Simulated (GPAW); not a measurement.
Runs of GPAW 26.7.0 on NiMoIrPdW. It takes space group P3m1 (No. 156, trigonal). The conventional cell has a = 4.147 Å, b = 4.147 Å, c = 5.416 Å, α = 90.00°, β = 90.00°, γ = 120.00°. Ni (site symmetry 3m) is surrounded by 3 W at 2.40 Å and 3 Ir at 2.71 Å. Around Mo (site symmetry 3m) lie 1 W at 2.49 Å and 3 Ir at 2.64 Å and 3 Pd at 2.85 Å. Pd (site symmetry 3m) has 2 Ir at 2.65 to 2.76 Å and 3 W at 2.76 Å and 3 Ni at 2.82 Å and 3 Mo at 2.85 Å as nearest neighbours. Ir (site symmetry 3m) has 3 Mo at 2.64 Å and 2 Pd at 2.65 to 2.76 Å and 3 Ni at 2.71 Å and 3 W at 2.77 Å as nearest neighbours. W (site symmetry 3m) has 3 Ni at 2.40 Å and 1 Mo at 2.49 Å as nearest neighbours. The cell was built by a generator and needn't be a form met in nature.

| task | level | potentials or basis | cell | k mesh | k mesh for the DOS | dos width | optimizer | fmax | max steps | gap on the mesh (eV) | pressure (GPa) | moment (μB) | largest force (eV/Å) |
| --- | --- | --- | --- | --- | --- | --- | --- | --- | --- | --- | --- | --- | --- |
| electrostatic potential | PBE | GPAW PAW data sets (gpaw-data 1.2.1), pw | as given | 5 × 5 × 4 | - | - | - | - | - | none | 0.3 | 0.00 | 0.11 |
| density of states | PBE | GPAW PAW data sets (gpaw-data 1.2.1), pw | as given | 5 × 5 × 4 | 7 × 7 × 6 | 0.1 eV | - | - | - | none | 0.3 | 0.00 | 0.11 |
| relaxation of cell and atoms | PBE | GPAW PAW data sets (gpaw-data 1.2.1), pw | relaxed to -1 GPa | 5 × 5 × 4 | - | - | FIRE | 0.02 eV/Å | 40 | none | -0.8 | 0.00 | 0.01 |
| band structure | BLYP | PAW data sets generated in the run's folder for this functional, pw | as given | 5 × 5 × 4 | - | - | - | - | - | - | 8.8 | 0.00 | (a) |

Alike in all rows: spin collinear, ferromagnetic start; cutoff (eV) 600; smearing fermi-dirac 0.05 eV.

Question: Estimate the missing entries.

Answer: (a) 0.42.

Caveats: the stock nickel data set gives pressures a few GPa off other programs; each step starts from the last one's moments, so a moment once lost doesn't come back (some runs); the real-space grid changes only in steps as the cell moves (some runs); spin-orbit coupling is left out, which moves the levels of the heavy elements (some runs).

A k mesh can miss the band edges, and the runs leave out spin-orbit coupling on Ir, Mo, Pd, W.

A gap of «none» marks a metal or a gap under the smearing width.

Run times: 4 timed runs behind this (inputs of 5 atoms) took 23 s to 7.8 min of wall time each, on 8 MPI ranks of AMD EPYC 7R43 (Zen 3) or Intel Xeon 6975P-C (Granite Rapids). Of these: BLYP band structure, 74 s; PBE cell relaxation, 7.8 min. This isn't a like-for-like benchmark. The hosts were shared with other jobs, which can slow a run.
